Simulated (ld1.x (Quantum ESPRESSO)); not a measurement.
**Cd: generating and testing a TM potential**

Task: generate the file, and judge it by its errors in other configurations, its logarithmic derivatives, its ghosts and its cutoff.

Program: ld1.x (Quantum ESPRESSO) 7.5. Reference atom: PBE, scalar-relativistic, spherical and spin-unpolarised. All values are calculated.

## 1. Settings

The settings as typed:

```json
{
  "element": "cadmium (Cd, Z = 48)",
  "type": "norm-conserving Troullier–Martins (Kleinman–Bylander form)",
  "frozen core": "[Kr]",
  "valence charge": "12",
  "reference configuration": "4d10 5s1 5p1",
  "partial waves": "5s (bound): rc 2.25 bohr; 5p (bound): rc 2.70 bohr; 4d (bound): rc 1.10 bohr",
  "local potential": "all-electron potential smoothed inside 1.35 bohr (lloc = -1)",
  "core correction": "not asked for"
}
```

The outer shells as boxes (Hund's rule for the drawing; the calculation is spin-unpolarised):

```
[Kr] core
4d [↑↓][↑↓][↑↓][↑↓][↑↓]
5s [↑ ]
5p [↑ ][  ][  ]
```

An earlier all-electron run gives the scale for the radii.

All-electron outer shells of the reference configuration (PBE, scalar-relativistic, ld1.x):

```json
{"shell": "4s", "level (eV)": "-107.90", "outermost node (bohr)": "0.43", "outermost maximum (bohr)": "0.79"}
{"shell": "4p", "level (eV)": "-68.96", "outermost node (bohr)": "0.43", "outermost maximum (bohr)": "0.84"}
{"shell": "4d", "level (eV)": "-13.66", "outermost node (bohr)": "0.42", "outermost maximum (bohr)": "0.98"}
{"shell": "5s", "level (eV)": "-6.93", "outermost node (bohr)": "1.06", "outermost maximum (bohr)": "2.29"}
{"shell": "5p", "level (eV)": "-2.08", "outermost node (bohr)": "1.19", "outermost maximum (bohr)": "3.17"}
```

## 2. Generating the potential

Contents of Cd.in:

```
 &input
   title='Cd', zed=48., rel=1, dft='PBE', iswitch=3,
   config='[Kr] 4d10 5s1 5p1',
   nld=3, rlderiv=2.95, eminld=-3.0, emaxld=5.0, deld=0.02
 /
 &inputp
   pseudotype=2, tm=.true., lloc=-1, rcloc=1.35,
   nlcc=.false.,
   file_pseudopw='Cd.UPF', file_wfcaegen='ae.wfc', file_wfcncgen='nc.wfc', file_beta='beta', file_chi='chi'
 /
3
5S  1  0   1.00   0.00  2.25  2.25  0.0
5P  2  1   1.00   0.00  2.70  2.70  0.0
4D  3  2  10.00   0.00  1.10  1.10  0.0
 &test
   configts(1)='4d10 5s1 5p1'
 /
```

On the command line:

```
$ ld1.x < Cd.in > Cd.out
```

What the program wrote to Cd.out (without the banner and most projector matrices):

```text
     Program LD1 v.7.5
     --------------------------- All-electron run ----------------------------

     Cd
     scalar relativistic calculation

     atomic number is 48.00
     dft =PBE   lsd =0 sic =0 latt =0  beta=0.20 tr2=1.0E-14
     Exchange-correlation= PBE
                           (   1   4   3   4   0   0   0)
     mesh =1239 r(mesh) =  99.86297 a.u. xmin = -7.00 dx = 0.01250
     1 Ry =  13.60569312 eV, c = 137.03599908

     n l     nl                  e(Ry)          e(Ha)          e(eV)
     1 0     1S 1( 2.00)     -1949.7529      -974.8765    -26527.7401
     2 0     2S 1( 2.00)      -289.5824      -144.7912     -3939.9687
     2 1     2P 1( 6.00)      -259.8489      -129.9244     -3535.4240
     3 0     3S 1( 2.00)       -54.0883       -27.0441      -735.9083
     3 1     3P 1( 6.00)       -44.3350       -22.1675      -603.2088
     4 0     4S 1( 2.00)        -7.9303        -3.9652      -107.8978
     4 1     4P 1( 6.00)        -5.0681        -2.5340       -68.9548
     3 2     3D 1(10.00)       -29.0740       -14.5370      -395.5713
     4 2     4D 1(10.00)        -1.0042        -0.5021       -13.6627
     5 0     5S 1( 1.00)        -0.5092        -0.2546        -6.9278
     5 1     5P 1( 1.00)        -0.1526        -0.0763        -2.0758

     final scf error:  9.1E-15 reached in  28 iterations

     Etot =  -11188.970706 Ry,   -5594.485353 Ha, -152233.701793 eV

     Ekin =   11643.114586 Ry,    5821.557293 Ha,  158412.644052 eV
     Encl =  -27046.881085 Ry,  -13523.440542 Ha, -367991.563976 eV
     Eh   =    4523.258541 Ry,    2261.629270 Ha,   61542.067620 eV
     Exc  =    -308.462748 Ry,    -154.231374 Ha,   -4196.849489 eV

     normalization and overlap integrals

     s(1S/1S) =  1.000000  <r> =   0.0304  <r2> =    0.0012  r(max) =   0.0196
     s(2S/2S) =  1.000000  <r> =   0.1317  <r2> =    0.0204  r(max) =   0.1112
     s(2P/2P) =  1.000000  <r> =   0.1149  <r2> =    0.0161  r(max) =   0.0888
     s(3S/3S) =  1.000000  <r> =   0.3583  <r2> =    0.1468  r(max) =   0.3259
     s(3P/3P) =  1.000000  <r> =   0.3571  <r2> =    0.1480  r(max) =   0.3178
     s(4S/4S) =  1.000000  <r> =   0.8792  <r2> =    0.8759  r(max) =   0.7916
     s(4P/4P) =  1.000000  <r> =   0.9602  <r2> =    1.0564  r(max) =   0.8427
     s(3D/3D) =  1.000000  <r> =   0.3347  <r2> =    0.1333  r(max) =   0.2668
     s(4D/4D) =  1.000000  <r> =   1.2796  <r2> =    1.9924  r(max) =   0.9790
     s(5S/5S) =  1.000000  <r> =   2.8116  <r2> =    9.1315  r(max) =   2.2906
     s(5P/5P) =  1.000000  <r> =   4.1852  <r2> =   20.9162  r(max) =   3.1702

     ------------------------ End of All-electron run ------------------------

     --------------------- Generating NC pseudopotential ---------------------

      Generating local potential from pseudized AE potential:
      Matching radius rcloc =   1.3500

      Local pseudo, rcloc= 1.355 Estimated cut-off energy=    13.75 Ry

      Wfc   5S  rcut= 2.234  Using Troullier-Martins method

      Wfc   5P  rcut= 2.729  Using Troullier-Martins method

      Wfc   4D  rcut= 1.109  Using Troullier-Martins method

     ------------------- End of pseudopotential generation -------------------

     [... the all-electron block is printed once more ...]


     Computing logarithmic derivative in   2.95964
     Computing logarithmic derivative in   2.95964
     Computing the partial wave expansion
     R is outside the sphere for l=    0 j= 0.00
     R is outside the sphere for l=    1 j= 0.00
     R is outside the sphere for l=    2 j= 0.00

     ---------------------- Testing the pseudopotential ----------------------

     Cd
     scalar relativistic calculation

     atomic number is 48.00   valence charge is 12.00
     dft =PBE   lsd =0 sic =0 latt =0  beta=0.20 tr2=1.0E-14
     mesh =1239 r(mesh) =  99.86297 xmin = -7.00 dx = 0.01250

     n l     nl             e AE (Ry)        e PS (Ry)    De AE-PS (Ry)
     3 2     4D   1(10.00)       -1.00419       -1.00418       -0.00001
     1 0     5S   1( 1.00)       -0.50918       -0.50919        0.00000
     2 1     5P   1( 1.00)       -0.15257       -0.15257       -0.00000

     eps = 1.7E-15  iter = 14

     Etot =  -11188.970706 Ry,   -5594.485353 Ha, -152233.701793 eV
     Etotps =   -92.268400 Ry,     -46.134200 Ha,   -1255.375530 eV

     Ekin =      78.779788 Ry,      39.389894 Ha,    1071.853619 eV
     Encl =    -238.090138 Ry,    -119.045069 Ha,   -3239.381359 eV
     Ehrt =      85.435834 Ry,      42.717917 Ha,    1162.413738 eV
     Ecxc =     -12.994128 Ry,      -6.497064 Ha,    -176.794121 eV
     Epseu=      -5.399755 Ry,      -2.699877 Ha,     -73.467407 eV

     ---------------------- End of pseudopotential test ----------------------
```

Run time: 1.2 s. Hardware: 1 thread of Neoverse-V2, shared host. This counts the later configuration tests of the new file too.

Partial waves on a coarse radial grid (AE all-electron, PS pseudo):

```
r (bohr)    5p AE   5p PS
   0.135  -0.0002  0.0017
   0.270   0.1190  0.0066
   0.405   0.0155  0.0151
   0.540  -0.1180  0.0271
   0.675  -0.1874  0.0428
   0.810  -0.1873  0.0626
   0.945  -0.1397  0.0866
   1.080  -0.0675  0.1150
   1.215   0.0134  0.1476
   1.350   0.0935  0.1841
   1.485   0.1679  0.2238
   1.620   0.2344  0.2653
   1.755   0.2923  0.3072
   1.890   0.3417  0.3477
   2.025   0.3833  0.3850
   2.160   0.4176  0.4178
   2.295   0.4454  0.4453
   2.430   0.4675  0.4674
   2.565   0.4845  0.4845
   2.700   0.4971  0.4971
   2.835   0.5058  0.5058
   2.970   0.5111  0.5111
   3.105   0.5135  0.5135
   3.240   0.5133  0.5133
   3.375   0.5110  0.5110
   3.510   0.5067  0.5067
```

## 3. Transferability test

Contents of Cd.test.in:

```
 &input
   title='Cd', zed=48., rel=1, dft='PBE', iswitch=2,
   config='[Kr] 4d10 5s1 5p1'
 /
 &test
   file_pseudo='Cd.UPF', nconf=8,
   configts(1)='4d10 5s1 5p1',
   configts(2)='4d10 5s2 5p0',
   configts(3)='4d10 5s1 5p0',
   configts(4)='4d10 5s0 5p0',
   configts(5)='4d10 5s0 5p1',
   configts(6)='4d8 5s0 5p0',
   configts(7)='4d9 5s0 5p0',
   configts(8)='4d10 5s1.5 5p0'
 /
```

On the command line:

```
$ ld1.x < Cd.test.in > Cd.test.out
```

Cd.test.out, the pseudopotential blocks, each with the warnings that came before it:

```text
     ---------------------- Testing the pseudopotential ----------------------

     Cd
     scalar relativistic calculation

     atomic number is 48.00   valence charge is 12.00
     dft =PBE   lsd =0 sic =0 latt =0  beta=0.20 tr2=1.0E-14
     mesh =1239 r(mesh) =  99.86297 xmin = -7.00 dx = 0.01250

     n l     nl             e AE (Ry)        e PS (Ry)    De AE-PS (Ry)
     3 2     4D   1(10.00)       -1.00419       -1.00418       -0.00001
     1 0     5S   1( 1.00)       -0.50918       -0.50919        0.00000
     2 1     5P   1( 1.00)       -0.15257       -0.15257       -0.00000

     eps = 1.8E-15  iter = 12

     Etot =  -11188.970706 Ry,   -5594.485353 Ha, -152233.701793 eV
     Etotps =   -92.268400 Ry,     -46.134200 Ha,   -1255.375532 eV

     Ekin =      78.779788 Ry,      39.389894 Ha,    1071.853617 eV
     Encl =    -238.090139 Ry,    -119.045069 Ha,   -3239.381360 eV
     Ehrt =      85.435834 Ry,      42.717917 Ha,    1162.413739 eV
     Ecxc =     -12.994128 Ry,      -6.497064 Ha,    -176.794121 eV
     Epseu=      -5.399755 Ry,      -2.699877 Ha,     -73.467407 eV

     ---------------------- End of pseudopotential test ----------------------

     ---------------------- Testing the pseudopotential ----------------------

     Cd
     [...]
     n l     nl             e AE (Ry)        e PS (Ry)    De AE-PS (Ry)
     3 2     4D   1(10.00)       -0.86235       -0.86340        0.00105
     1 0     5S   1( 2.00)       -0.41595       -0.41622        0.00028
     2 1     5P   1( 0.00)       -0.08698       -0.08702        0.00003

     eps = 2.1E-15  iter = 23

     Etot =  -11189.313619 Ry,   -5594.656809 Ha, -152238.367353 eV
     Etotps =   -92.611489 Ry,     -46.305744 Ha,   -1260.043497 eV
     dEtot_ae =      -0.342912 Ry
     dEtot_ps =      -0.343089 Ry,   Delta E=       0.000177 Ry

     [...]
     ---------------------- End of pseudopotential test ----------------------

     ---------------------- Testing the pseudopotential ----------------------

     Cd
     [...]
     n l     nl             e AE (Ry)        e PS (Ry)    De AE-PS (Ry)
     3 2     4D   1(10.00)       -1.50745       -1.50490       -0.00255
     1 0     5S   1( 1.00)       -0.95974       -0.95919       -0.00054
     2 1     5P   1( 0.00)       -0.54202       -0.54159       -0.00043

     eps = 6.7E-15  iter = 33

     Etot =  -11188.632128 Ry,   -5594.316064 Ha, -152229.095197 eV
     Etotps =   -91.929885 Ry,     -45.964942 Ha,   -1250.769801 eV
     dEtot_ae =       0.338579 Ry
     dEtot_ps =       0.338515 Ry,   Delta E=       0.000064 Ry

     [...]
     ---------------------- End of pseudopotential test ----------------------

     Warning: n=2, l=1 expected 0 nodes, found 1
     ---------------------- Testing the pseudopotential ----------------------

     Cd
     [...]
     n l     nl             e AE (Ry)        e PS (Ry)    De AE-PS (Ry)
     3 2     4D   1(10.00)       -2.23756       -2.22917       -0.00838  !
     1 0     5S   1( 0.00)       -1.56658       -1.56316       -0.00342
     2 1     5P   1( 0.00)       -1.07267       -1.17301        0.10033  !

     eps = 2.5E-15  iter =  7

     Etot =  -11187.373385 Ry,   -5593.686692 Ha, -152211.969123 eV
     Etotps =   -90.672722 Ry,     -45.336361 Ha,   -1233.665228 eV
     dEtot_ae =       1.597322 Ry
     dEtot_ps =       1.595678 Ry,   Delta E=       0.001644 Ry

     [...]
     ---------------------- End of pseudopotential test ----------------------

     ---------------------- Testing the pseudopotential ----------------------

     Cd
     [...]
     n l     nl             e AE (Ry)        e PS (Ry)    De AE-PS (Ry)
     3 2     4D   1(10.00)       -1.62258       -1.62015       -0.00243
     1 0     5S   1( 0.00)       -1.03381       -1.03290       -0.00090
     2 1     5P   1( 1.00)       -0.60173       -0.60112       -0.00060

     eps = 3.4E-16  iter = 10

     Etot =  -11188.207411 Ry,   -5594.103706 Ha, -152223.316637 eV
     Etotps =   -91.505331 Ry,     -45.752665 Ha,   -1244.993448 eV
     dEtot_ae =       0.763295 Ry
     dEtot_ps =       0.763069 Ry,   Delta E=       0.000226 Ry

     [...]
     ---------------------- End of pseudopotential test ----------------------

     Warning: n=1, l=0 expected 0 nodes, found 1
     ---------------------- Testing the pseudopotential ----------------------

     Cd
     [...]
     n l     nl             e AE (Ry)        e PS (Ry)    De AE-PS (Ry)
     3 2     4D   1( 8.00)       -4.59522       -4.60999        0.01477  !
     1 0     5S   1( 0.00)       -3.24650       -3.61640        0.36991  !
     2 1     5P   1( 0.00)       -2.56540       -2.56540        0.00000

     eps = 6.2E-16  iter =  7

     Etot =  -11180.606266 Ry,   -5590.303133 Ha, -152119.897787 eV
     Etotps =   -83.903503 Ry,     -41.951752 Ha,   -1141.565318 eV
     dEtot_ae =       8.364440 Ry
     dEtot_ps =       8.364896 Ry,   Delta E=      -0.000456 Ry

     [...]
     ---------------------- End of pseudopotential test ----------------------

     ---------------------- Testing the pseudopotential ----------------------

     Cd
     [...]
     n l     nl             e AE (Ry)        e PS (Ry)    De AE-PS (Ry)
     3 2     4D   1( 9.00)       -3.36791       -3.36715       -0.00076
     1 0     5S   1( 0.00)       -2.37125       -2.36143       -0.00982  !
     2 1     5P   1( 0.00)       -1.77919       -1.77919        0.00000

     eps = 3.4E-15  iter =  7

     Etot =  -11184.579779 Ry,   -5592.289889 Ha, -152173.960183 eV
     Etotps =   -87.883986 Ry,     -43.941993 Ha,   -1195.722542 eV
     dEtot_ae =       4.390927 Ry
     dEtot_ps =       4.384414 Ry,   Delta E=       0.006513 Ry

     [...]
     ---------------------- End of pseudopotential test ----------------------

     ---------------------- Testing the pseudopotential ----------------------

     Cd
     [...]
     n l     nl             e AE (Ry)        e PS (Ry)    De AE-PS (Ry)
     3 2     4D   1(10.00)       -1.17254       -1.17206       -0.00048
     1 0     5S   1( 1.50)       -0.67852       -0.67857        0.00005
     2 1     5P   1( 0.00)       -0.30181       -0.30177       -0.00004

     eps = 1.7E-15  iter = 18

     Etot =  -11189.040914 Ry,   -5594.520457 Ha, -152234.657016 eV
     Etotps =   -92.338638 Ry,     -46.169319 Ha,   -1256.331174 eV
     dEtot_ae =      -0.070208 Ry
     dEtot_ps =      -0.070238 Ry,   Delta E=       0.000031 Ry

     [...]
     ---------------------- End of pseudopotential test ----------------------
```

Energies count from the reference configuration 4d10 5s1 5p1; the error is all-electron less pseudo. A star marks tests that logged a warning.

| valence configuration | charge | ΔE all-electron (eV) | error AE − PS (meV) |
| --- | --- | --- | --- |
| 4d10 5s2 5p0 | 0 | -4.666 | +2.4 |
| 4d10 5s1 5p0 | +1 | 4.607 | +0.9 |
| 4d10 5s0 5p0 * | +2 | 21.733 | +22 |
| 4d10 5s0 5p1 | +1 | 10.385 | +3.1 |
| 4d8 5s0 5p0 * | +4 | 113.804 | -6.2 |
| 4d9 5s0 5p0 | +3 | 59.742 | +89 |
| 4d10 5s1.5 5p0 | +0.5 | -0.955 | +0.4 |

## 4. Scattering by logarithmic derivatives

Taken from the files of the generation run. The phase is arctan(r·u′/u) with u = r·R, unwrapped, with energies in Ry. A pole is an energy at which the radial function vanishes at the test radius. The pseudo phase is shifted by a multiple of π to meet the all-electron one at the reference energy. Levels narrower than the energy grid can be missing from the poles. The last column is the largest difference on the grid between −1 and +1 Ry.

```tsv
channel	radius (bohr)	reference (Ry)	poles AE	poles PS	window around the reference with phases within 0.05 rad (Ry)	largest difference near zero (rad)
s	2.96	-0.51	0.56	0.54, 4.74	below 1.9	0.008
p	2.96	-0.15	1.58	-2.22, 1.56	-2.2 to 3.3	0.001
d	2.96	-1.00	-0.93, 3.49	-0.93, 3.49	the whole range	0.001
```

Phases (rad) along the scan:

```
E (Ry)    s AE    s PS    d AE    d PS
 -3.00   1.339   1.339   1.375   1.375
 -2.52   1.306   1.306   1.356   1.356
 -2.04   1.254   1.253   1.328   1.328
 -1.56   1.153   1.151   1.272   1.272
 -1.08   0.870   0.868   0.337   0.337
 -0.60  -0.430  -0.431  -1.797  -1.797
 -0.12  -1.317  -1.319  -1.908  -1.907
  0.36  -1.524  -1.528  -2.058  -2.058
  0.84  -1.621  -1.629  -2.427  -2.426
  1.32  -1.694  -1.710  -3.497  -3.496
  1.80  -1.769  -1.809  -4.262  -4.261
  2.28  -1.877  -2.004  -4.506  -4.505
  2.76  -2.096  -2.796  -4.617  -4.617
  3.24  -2.789  -4.198  -4.685  -4.685
  3.72  -3.961  -4.516  -4.736  -4.735
  4.20  -4.362  -4.633  -4.782  -4.781
  4.68  -4.508  -4.705  -4.831  -4.830
```

## 5. Plane-wave convergence, by spherical Bessel functions

A separate test, outside the generator: the pseudo-atom's Hamiltonian at the reference potential is diagonalised in spherical Bessel functions j_l(qr) that vanish at 20 bohr, with q² up to the cutoff.

All-electron valence levels (Ry): 5s -0.5092, 5p -0.1526, 4d -1.0042. The lowest levels of each channel (Ry) by cutoff; the last column sums, over occupied levels, occupation times the distance from the level at 400 Ry. A positive value at high cutoff is not a bound level.

```
cutoff (Ry)      s #1     s #2     p #1     p #2     d #1    f #1  Σ f·Δε (mRy)
          8   -2.1721  -0.5036  -0.1518   0.0213   0.0183  0.0916       10231.5
         12   -5.1102  -0.5044  -0.1525   0.0212  -0.0369  0.0916        9677.9
         18   -7.8821  -0.5078  -0.1528   0.0152  -0.2640  0.0916        7403.3
         30   -9.5580  -0.5091  -1.6163  -0.1526  -0.6543  0.0916        3499.2
         40   -9.9498  -0.5091  -2.0088  -0.1526  -0.8729  0.0916        1312.7
         50  -10.0442  -0.5092  -2.1670  -0.1526  -0.9588  0.0916         454.1
         60  -10.0702  -0.5092  -2.2135  -0.1526  -0.9878  0.0916         164.1
         90  -10.0825  -0.5092  -2.2361  -0.1526  -1.0038  0.0916           3.9
        110  -10.0828  -0.5092  -2.2368  -0.1526  -1.0041  0.0916           0.6
        140  -10.0828  -0.5092  -2.2369  -0.1526  -1.0041  0.0916           0.5
        400  -10.0828  -0.5092  -2.2369  -0.1526  -1.0042  0.0916           0.0
```

The sum stays within 10 mRy from 90 Ry and within 1 mRy from 110 Ry. The sum leaves out empty levels, which can need more. Ghost test: ghost states, bound below the all-electron valence or empty levels of the same l: s at -137.2 eV, p at -30.4 eV.

## 6. Outcome

| quantity | value |
| --- | --- |
| cutoffs for 10 and 1 mRy, occupied levels | 90 Ry and 110 Ry |
| bound ghosts | s at -137.18 eV, p at -30.43 eV |
| largest test error (AE − PS) | +89 meV, for 4d9 5s0 5p0 |
| largest phase difference near zero energy, channels read | 0.008 rad |

What this shows: A bound ghost (s, p) makes it unfit for use: electrons can fall into a state that the atom doesn't have. The worst unpolarised test, 4d9 5s0 5p0, is off by 89 meV on 59.7 eV; by total energies transferability rates as fair. That test lies far up in energy; among those under 40 eV, nearer to bonding, the largest error is 22 meV. It counts as hard, with 90 Ry needed at the looser tolerance. The slowest occupied level is 4d: taken alone it needs 90 Ry to come within 1 mRy, against 21 Ry for 5s. Near zero energy the phases of the channels with partial waves agree within 0.008 rad. The pseudo curves have a pole with no partner nearby in the atom's: p at -2.22 Ry. These are tests on the free atom; a crystal test is still owed.
